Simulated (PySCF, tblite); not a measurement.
**C₅H₁₄BNSi₂: geometry, infrared bands and NMR shifts**

Aim: predict the infrared bands and NMR shifts of C₅H₁₄BNSi₂ (`CC#C[Si@H](N[SiH3])B(C)C`).

The runs use tblite 0.8.0 and PySCF 2.14.0, with density-fitted response routines of our own; the level of theory stands in each step. All values are computed, except where a source is named. Atoms count from 0, in the outputs and in this text.

### 1 Starting geometry

23 atoms, charge 0, multiplicity 1; geometry from: force field or distance geometry start.

Bonds of the start (Å): C0–C1 1.48, C1–C2 1.19, C2–Si3 1.83, Si3–N4 1.80, N4–Si5 1.80, Si3–B6 1.95, B6–C7 1.58, B6–C8 1.60, C0–H9 1.10, C0–H10 1.11, C0–H11 1.10, Si3–H12 1.45, N4–H13 1.05, Si5–H14 1.46, Si5–H15 1.48, Si5–H16 1.47, C7–H17 1.12, C7–H18 1.11, C7–H19 1.11, C8–H20 1.11, C8–H21 1.10, C8–H22 1.11.

### 2 Relaxing the molecule with GFN2-xTB

Job settings and geometry (Å):

```
{"job": {"kind": "relax", "xc": "GFN2-xTB", "basis": "xTB"}, "charge": 0, "multiplicity": 1}
C      4.242400    -0.975500    -0.567400
C      2.877300    -0.418800    -0.471300
C      1.777700     0.024800    -0.371400
Si     0.089300     0.712500    -0.250100
N     -0.069900     1.590100     1.315900
Si    -1.595100     2.536700     1.249400
B     -1.178400    -0.765200    -0.303600
C     -2.273800    -0.799100    -1.440100
C     -1.129600    -1.909900     0.810200
H      4.591300    -0.869200    -1.605700
H      4.216600    -2.047600    -0.287500
H      4.907700    -0.423800     0.118500
H     -0.154100     1.614400    -1.364300
H      0.715500     2.284800     1.337800
H     -2.742400     1.634300     1.142900
H     -1.721400     3.324800     2.499800
H     -1.568500     3.454800     0.103000
H     -2.928200    -1.703400    -1.327000
H     -2.906800     0.113200    -1.376000
H     -1.776700    -0.839800    -2.428800
H     -0.315500    -1.706400     1.532900
H     -0.968800    -2.886900     0.323700
H     -2.093200    -1.917900     1.369300
```

Run with:

```bash
> OMP_NUM_THREADS=1 python probes_run.py task.json out
```

The driver reads the jobs from task.json and runs them one after another.

The program printed:

```text
step      E/eV     max force
  0    -690.93376    2.592
  1    -691.04657    4.131
  2    -691.19619    1.141
  3    -691.24236    0.582
  4    -691.27883    0.433
  5    -691.31002    0.501
  6    -691.33694    0.487
  7    -691.36944    0.479
  8    -691.39642    0.387
  9    -691.41543    0.304
 10    -691.42808    0.291
 11    -691.43930    0.275
 12    -691.44916    0.240
 13    -691.45678    0.238
 14    -691.46343    0.182
 15    -691.47008    0.204
 16    -691.47576    0.155
 17    -691.48027    0.177
 18    -691.48406    0.174
 19    -691.48715    0.149
 20    -691.48980    0.117
 21    -691.49175    0.118
 22    -691.49361    0.107
 23    -691.49572    0.140
 24    -691.49787    0.128
 25    -691.49959    0.099
 26    -691.50090    0.096
 27    -691.50205    0.099
 28    -691.50329    0.104
 29    -691.50459    0.106
 30    -691.50581    0.082
 31    -691.50689    0.085
 32    -691.50788    0.069
 33    -691.50884    0.086
 34    -691.50967    0.083
 35    -691.51030    0.067
 36    -691.51083    0.070
 37    -691.51149    0.075
 38    -691.51236    0.110
 39    -691.51338    0.110
 40    -691.51439    0.096
 41    -691.51536    0.074
 42    -691.51644    0.096
 43    -691.51782    0.115
 44    -691.51947    0.112
 45    -691.52110    0.089
 46    -691.52255    0.092
 47    -691.52389    0.108
 48    -691.52527    0.104
 49    -691.52672    0.077
 50    -691.52810    0.084
 51    -691.52955    0.107
 52    -691.53143    0.142
 53    -691.53382    0.145
 54    -691.53643    0.132
 55    -691.53888    0.095
 56    -691.54062    0.084
 57    -691.54139    0.067
 58    -691.54242    0.071
 59    -691.54304    0.092
 60    -691.54426    0.088
 61    -691.54517    0.065
 62    -691.54591    0.055
 63    -691.54633    0.047
 64    -691.54705    0.067
 65    -691.54769    0.066
 66    -691.54819    0.055
 67    -691.54850    0.034
 68    -691.54880    0.044
 69    -691.54917    0.053
 70    -691.54959    0.053
 71    -691.54995    0.053
 72    -691.55022    0.033
 73    -691.55048    0.048
 74    -691.55079    0.052
 75    -691.55118    0.059
 76    -691.55157    0.058
 77    -691.55186    0.047
 78    -691.55204    0.028
 79    -691.55215    0.022
 80    -691.55227    0.032
 81    -691.55241    0.035
 82    -691.55253    0.020
 83    -691.55260    0.024
 84    -691.55268    0.024
 85    -691.55279    0.027
 86    -691.55291    0.032
 87    -691.55300    0.025
 88    -691.55308    0.021
 89    -691.55315    0.017
 90    -691.55323    0.020
 91    -691.55332    0.029
 92    -691.55344    0.032
 93    -691.55357    0.038
 94    -691.55377    0.035
 95    -691.55401    0.039
 96    -691.55425    0.033
 97    -691.55445    0.034
 98    -691.55465    0.048
 99    -691.55495    0.049
100    -691.55541    0.069
101    -691.55589    0.062
102    -691.55625    0.048
103    -691.55652    0.049
104    -691.55676    0.100
105    -691.55706    0.063
106    -691.55744    0.056
107    -691.55784    0.052
108    -691.55813    0.041
109    -691.55867    0.051
110    -691.55897    0.058
111    -691.55924    0.030
112    -691.55939    0.046
113    -691.55951    0.025
114    -691.55962    0.018
115    -691.55968    0.017
116    -691.55977    0.020
117    -691.55985    0.023
118    -691.55993    0.021
119    -691.56000    0.018
120    -691.56006    0.015
121    -691.56011    0.015
122    -691.56016    0.016
123    -691.56020    0.013
124    -691.56023    0.015
125    -691.56029    0.019
126    -691.56035    0.019
127    -691.56042    0.018
128    -691.56049    0.020
129    -691.56056    0.018
130    -691.56065    0.019
131    -691.56074    0.021
132    -691.56084    0.034
133    -691.56096    0.028
134    -691.56113    0.029
135    -691.56144    0.035
136    -691.56164    0.030
137    -691.56182    0.026
138    -691.56193    0.026
139    -691.56204    0.026
140    -691.56218    0.024
141    -691.56238    0.032
142    -691.56263    0.036
143    -691.56280    0.067
144    -691.56298    0.048
145    -691.56325    0.031
146    -691.56342    0.028
147    -691.56359    0.035
148    -691.56377    0.030
149    -691.56396    0.024
150    -691.56410    0.020
151    -691.56418    0.022
152    -691.56422    0.034
153    -691.56429    0.020
154    -691.56434    0.016
155    -691.56438    0.011
156    -691.56441    0.011
157    -691.56445    0.011
158    -691.56448    0.010
159    -691.56451    0.012
160    -691.56454    0.012
161    -691.56457    0.013
162    -691.56460    0.016
163    -691.56463    0.017
164    -691.56466    0.012
165    -691.56468    0.012
166    -691.56470    0.008
```

Along the way: (not every step is listed)

| step | energy from step 0 (eV) | largest force (eV/Å) |
| --- | --- | --- |
| 0 | 0.0000 | 2.5917 |
| 1 | -0.1128 | 4.1305 |
| 2 | -0.2624 | 1.1409 |
| 3 | -0.3086 | 0.5821 |
| 4 | -0.3451 | 0.4331 |
| 5 | -0.3763 | 0.5012 |
| 6 | -0.4032 | 0.4871 |
| 7 | -0.4357 | 0.4790 |
| 8 | -0.4627 | 0.3875 |
| 23 | -0.5620 | 0.1398 |
| 38 | -0.5786 | 0.1101 |
| 53 | -0.6001 | 0.1451 |
| 68 | -0.6150 | 0.0442 |
| 83 | -0.6188 | 0.0240 |
| 98 | -0.6209 | 0.0476 |
| 113 | -0.6258 | 0.0247 |
| 128 | -0.6267 | 0.0199 |
| 143 | -0.6290 | 0.0667 |
| 158 | -0.6307 | 0.0099 |
| 161 | -0.6308 | 0.0130 |
| 162 | -0.6308 | 0.0164 |
| 163 | -0.6309 | 0.0173 |
| 164 | -0.6309 | 0.0121 |
| 165 | -0.6309 | 0.0121 |
| 166 | -0.6309 | 0.0085 |

Distances of close pairs at the start and the end, largest changes first:

| bond | before (Å) | after (Å) | change (Å) |
| --- | --- | --- | --- |
| N4–Si5 | 1.796 | 1.721 | -0.075 |
| Si3–N4 | 1.802 | 1.758 | -0.044 |
| N4–H13 | 1.049 | 1.008 | -0.041 |
| Si3–H12 | 1.454 | 1.489 | +0.035 |
| C2–Si3 | 1.827 | 1.860 | +0.033 |
| C7–H17 | 1.122 | 1.089 | -0.033 |
| C0–C1 | 1.477 | 1.449 | -0.029 |
| C8–H22 | 1.114 | 1.089 | -0.025 |

The end geometry stands in the next job.

### 3 Harmonic vibrations with GFN2-xTB

Job settings and geometry (Å):

```
{"job": {"kind": "ir", "xc": "GFN2-xTB", "basis": "xTB"}, "charge": 0, "multiplicity": 1}
C      4.307400    -0.927671    -0.318966
C      2.952729    -0.426676    -0.429800
C      1.828249    -0.003911    -0.526166
Si     0.085658     0.631813    -0.663102
N     -0.045540     1.787402     0.654951
Si    -1.452705     2.427195     1.411369
B     -1.312250    -0.729230    -0.422853
C     -2.516226    -0.812848    -1.435768
C     -1.220512    -1.755048     0.767369
H      4.811001    -0.855264    -1.283264
H      4.297547    -1.971266    -0.003002
H      4.863434    -0.342233     0.413661
H      0.099393     1.402600    -1.937097
H      0.794151     2.323501     0.807879
H     -2.403372     1.319433     1.536776
H     -1.038621     2.943962     2.717532
H     -2.086454     3.504686     0.634620
H     -3.166442    -1.677069    -1.307375
H     -3.138419     0.077132    -1.321379
H     -2.179844    -0.797342    -2.472689
H     -0.872410    -1.294325     1.690897
H     -0.467502    -2.505777     0.516152
H     -2.144019    -2.292080     0.980334
```

The program printed:

```text
mode    cm-1     km/mol
  1       8.7      0.04
  2      38.3      0.03
  3      41.4      0.89
  4      45.3      1.35
  5      47.2      0.10
  6      60.1      0.57
  7      73.9      1.95
  8      82.4      0.82
  9      95.9      0.16
 10     159.9      4.13
 11     191.4      6.21
 12     213.8      6.21
 13     252.3      2.99
 14     295.1      3.79
 15     323.0      3.39
 16     324.4      1.22
 17     341.0      0.71
 18     402.3     76.33
 19     493.8     25.63
 20     561.9     57.31
 21     572.0     38.17
 22     577.7     13.91
 23     643.1     81.32
 24     668.4      3.85
 25     678.0    290.31
 26     721.0    323.58
 27     766.5    232.47
 28     813.1    224.00
 29     825.8    212.80
 30     836.2     87.25
 31     843.7    174.53
 32     884.7      4.67
 33     975.4    309.06
 34    1017.6      6.53
 35    1018.6      4.30
 36    1091.5      0.90
 37    1116.9     97.49
 38    1122.0     53.82
 39    1192.4    226.37
 40    1379.7     54.06
 41    1384.0      0.30
 42    1386.9      9.54
 43    1456.3      4.99
 44    1456.6      5.58
 45    1475.8      2.35
 46    1483.9      3.47
 47    1492.6      3.88
 48    1497.7      0.34
 49    2025.8    435.71
 50    2171.9    482.77
 51    2233.5    324.18
 52    2239.7    312.66
 53    2321.3    200.95
 54    2975.8      9.61
 55    2980.7     33.59
 56    2995.0     24.20
 57    2996.7     22.81
 58    3003.4     18.52
 59    3004.4     37.94
 60    3009.5     46.66
 61    3015.8     57.19
 62    3017.9     17.71
 63    3463.6      2.28
```

The strongest bands and the atoms that carry them (share of the mass-weighted mode):

| cm⁻¹ | km/mol | atoms |
| --- | --- | --- |
| 678 | 290.3 | H12 77 %, Si3 15 % |
| 721 | 323.6 | N4 29 %, Si3 24 %, H14 22 %, H12 12 % |
| 766 | 232.5 | H15 50 %, H14 38 % |
| 975 | 309.1 | N4 55 %, H13 21 %, Si5 15 % |
| 2026 | 435.7 | H12 97 % |
| 2172 | 482.8 | H16 92 % |
| 2234 | 324.2 | H14 94 % |
| 2240 | 312.7 | H15 95 % |

### 4 Nuclear shieldings: PBE0/pcSseg-1

The job, as its differences from that of step 3:

```diff
@@ -1,2 +1,2 @@
-{"job": {"kind": "ir", "xc": "GFN2-xTB", "basis": "xTB"}, "charge": 0, "multiplicity": 1}
+{"job": {"kind": "nmr", "xc": "PBE0", "basis": "pcSseg-1"}, "charge": 0, "multiplicity": 1}
 C      4.307400    -0.927671    -0.318966
```

Level: GIAO PBE0/pcSseg-1 NMR shielding, non-relativistic, gas phase.

The program printed:

```text
coarse grid: 19512 points
cycle   1  E = -856.7255185742  dE =  6.811e-01  |g| = 6.795e-01  |ddm| = 4.482e+00
cycle   2  E = -856.6604413380  dE =  6.508e-02  |g| = 8.559e-01  |ddm| = 1.595e+00
cycle   3  E = -856.8312518529  dE = -1.708e-01  |g| = 1.739e-01  |ddm| = 9.860e-01
cycle   4  E = -856.8379908784  dE = -6.739e-03  |g| = 5.695e-02  |ddm| = 1.841e-01
cycle   5  E = -856.8386124638  dE = -6.216e-04  |g| = 2.925e-02  |ddm| = 6.030e-02
cycle   6  E = -856.8388135399  dE = -2.011e-04  |g| = 3.679e-03  |ddm| = 2.814e-02
cycle   7  E = -856.8388167563  dE = -3.216e-06  |g| = 7.751e-04  |ddm| = 4.956e-03
final grid: 177304 points
cycle   8  E = -856.8860060148  dE = -4.079e-05  |g| = 8.757e-03  |ddm| = 4.323e-02
cycle   9  E = -856.8859995587  dE =  6.456e-06  |g| = 1.030e-02  |ddm| = 1.666e-02
cycle  10  E = -856.8860247908  dE = -2.523e-05  |g| = 1.368e-03  |ddm| = 9.004e-03
cycle  11  E = -856.8860252035  dE = -4.127e-07  |g| = 3.578e-04  |ddm| = 1.476e-03
cycle  12  E = -856.8860252244  dE = -2.094e-08  |g| = 2.067e-04  |ddm| = 3.819e-04
cycle  13  E = -856.8860252346  dE = -1.017e-08  |g| = 3.238e-05  |ddm| = 1.848e-04
cycle  14  E = -856.8860252348  dE = -2.419e-10  |g| = 8.860e-06  |ddm| = 4.934e-05
converged SCF energy = -856.8860252348

GIAO shielding tensors (ppm)
atom      isotropic    diamagn.    paramagn.     s11        s22        s33       span
  0 C      180.743     251.992     -71.249    172.193    172.950    197.085     24.892
  1 C       75.630     277.117    -201.488    -20.089    -12.633    259.611    279.700
  2 C       98.568     261.155    -162.587      9.286     15.619    270.799    261.514
  3 Si     406.740     883.511    -476.771    359.573    420.809    439.838     80.265
  4 N      261.903     326.502     -64.599    242.109    247.000    296.601     54.492
  5 Si     406.850     880.398    -473.548    364.711    382.616    473.222    108.511
  6 B       -7.528     198.745    -206.273    -79.712    -73.874    131.002    210.714
  7 C      160.616     253.351     -92.736    129.372    172.396    180.079     50.708
  8 C      163.437     255.189     -91.752    135.918    174.009    180.385     44.467
  9 H       29.636      26.401       3.235     24.545     27.848     36.514     11.969
 10 H       29.677      29.915      -0.238     24.464     28.275     36.293     11.829
 11 H       29.622      28.221       1.401     24.569     28.075     36.222     11.653
 12 H       26.424      30.688      -4.265     23.288     24.760     31.223      7.935
 13 H       32.203      33.498      -1.295     22.674     30.595     43.338     20.664
 14 H       27.703      31.190      -3.487     23.872     28.273     30.963      7.092
 15 H       26.965      29.092      -2.127     23.302     24.977     32.616      9.314
 16 H       26.986      28.733      -1.748     23.342     24.748     32.867      9.524
 17 H       29.955      30.566      -0.610     26.683     29.186     33.996      7.313
 18 H       30.370      30.787      -0.417     27.111     29.124     34.874      7.763
 19 H       30.015      31.039      -1.023     26.221     29.295     34.529      8.307
 20 H       29.562      34.426      -4.864     26.141     29.473     33.072      6.931
 21 H       30.469      33.032      -2.562     25.573     30.106     35.729     10.156
 22 H       29.995      31.701      -1.706     26.888     28.816     34.280      7.391
```

Run time: 60 s. Hardware: 1 thread of Arm Neoverse V1, shared host; peak memory 1.1 GiB.

Shifts follow as δ = σ(reference) − σ, with reference shieldings (ppm) from runs at the same level and on the same kind of geometry: ¹H TMS 31.72, ¹³C TMS 186.9, ²⁹Si TMS 349.2, ¹⁵N NH3 267.7, ¹¹B BF3·OEt2 100.1. The references are single molecules in the gas phase, so shifts against H2O, NH3, PH3, H3PO4 or CFCl3 are not on the usual liquid scales and can be off by tens of ppm. Atoms listed in one row are averaged.

| atoms | environment | σ (ppm) | δ (ppm) | δ scaled to CDCl3 |
| --- | --- | --- | --- | --- |
| C1 | alkyne carbon | 75.6 | 111.3 | 106.7 |
| C2 | alkyne carbon | 98.6 | 88.4 | 84.3 |
| C7, C8 | methyl carbon bonded to B | 162.0 | 24.9 | 22.4 |
| C0 | propargylic methyl carbon | 180.7 | 6.2 | 4.1 |
| H12 | hydrogen on a silicon bonded to C, B, N | 26.42 | 5.29 | – |
| H14, H15, H16 | hydrogen on a silicon bonded to N | 27.22 | 4.50 | – |
| H9, H10, H11 | hydrogen on a propargylic methyl carbon | 29.64 | 2.07 | 2.06 |
| H17, H18, H19, H20, H21, H22 | hydrogen on a methyl carbon bonded to B | 30.06 | 1.66 | 1.67 |
| H13 | hydrogen on a nitrogen bonded to 2 Si | 32.20 | -0.49 | – |
| Si3 | silicon bonded to C, B, N, H | 406.7 | -57.6 | – |
| Si5 | silicon bonded to N, 3 H | 406.8 | -57.7 | – |
| N4 | nitrogen bonded to 2 Si, H | 261.9 | 5.8 | – |
| B6 | boron bonded to 2 C, Si | -7.5 | 107.6 | – |

The scaled column applies a straight-line fit of computed shieldings to shifts measured in CDCl3 (root-mean-square error 0.16 ppm for H, 1.9 ppm for C).

Charges from the same density, by scheme (e):

| atoms | Mulliken | IAO | Hirshfeld | ESP fit |
| --- | --- | --- | --- | --- |
| C0 | -0.16 | -0.44 | -0.09 | -0.55 |
| C1 | -0.17 | -0.01 | -0.04 | 0.32 |
| C2 | -0.44 | -0.37 | -0.19 | -0.62 |
| Si3 | 0.94 | 0.89 | 0.33 | 0.54 |
| N4 | -0.84 | -0.93 | -0.33 | -0.83 |
| Si5 | 0.61 | 0.75 | 0.35 | 0.51 |
| B6 | 0.01 | 0.08 | 0.14 | 0.56 |
| C7, C8 | -0.50 | -0.56 | -0.19 | -0.62 |

Mayer bond orders: C0–C1 1.18, C1–C2 2.56, C2–Si3 0.97, Si3–N4 0.92, N4–Si5 1.01, Si3–B6 0.88, B6–C7 1.05, B6–C8 1.07.

### 5 What came out

| quantity | value |
| --- | --- |
| strongest single infrared mode (GFN2-xTB) | 2172 cm⁻¹, 483 km/mol |
| zero-point energy (GFN2-xTB) | 107.1 kcal/mol |
| ¹³C shifts against TMS (PBE0/pcSseg-1, means over atoms taken as alike) | 111.3, 88.4, 24.9, 6.2 ppm |
| ¹H shifts against TMS (PBE0/pcSseg-1, means over atoms taken as alike) | 5.29, 4.50, 2.07, 1.66, -0.49 ppm |
| ²⁹Si shifts against TMS (PBE0/pcSseg-1) | -57.6, -57.7 ppm |
| ¹⁵N shifts against NH3 (PBE0/pcSseg-1) | 5.8 ppm |
| ¹¹B shifts against BF3·OEt2 (PBE0/pcSseg-1) | 107.6 ppm |

What this shows: Relaxing lowered the energy by 0.631 eV in 166 steps; the close pair that moved most is N4–Si5, from 1.796 to 1.721 Å. No mode is imaginary among the 63: a minimum at this level. The strongest single mode, at 2172 cm⁻¹, moves mainly H16. Unscaled tight-binding wavenumbers are off by several per cent, some by more. Its intensities can rank the bands wrongly. At PBE0/pcSseg-1: Shielding is most anisotropic at C1 (span 280 ppm, paramagnetic term -201 ppm).
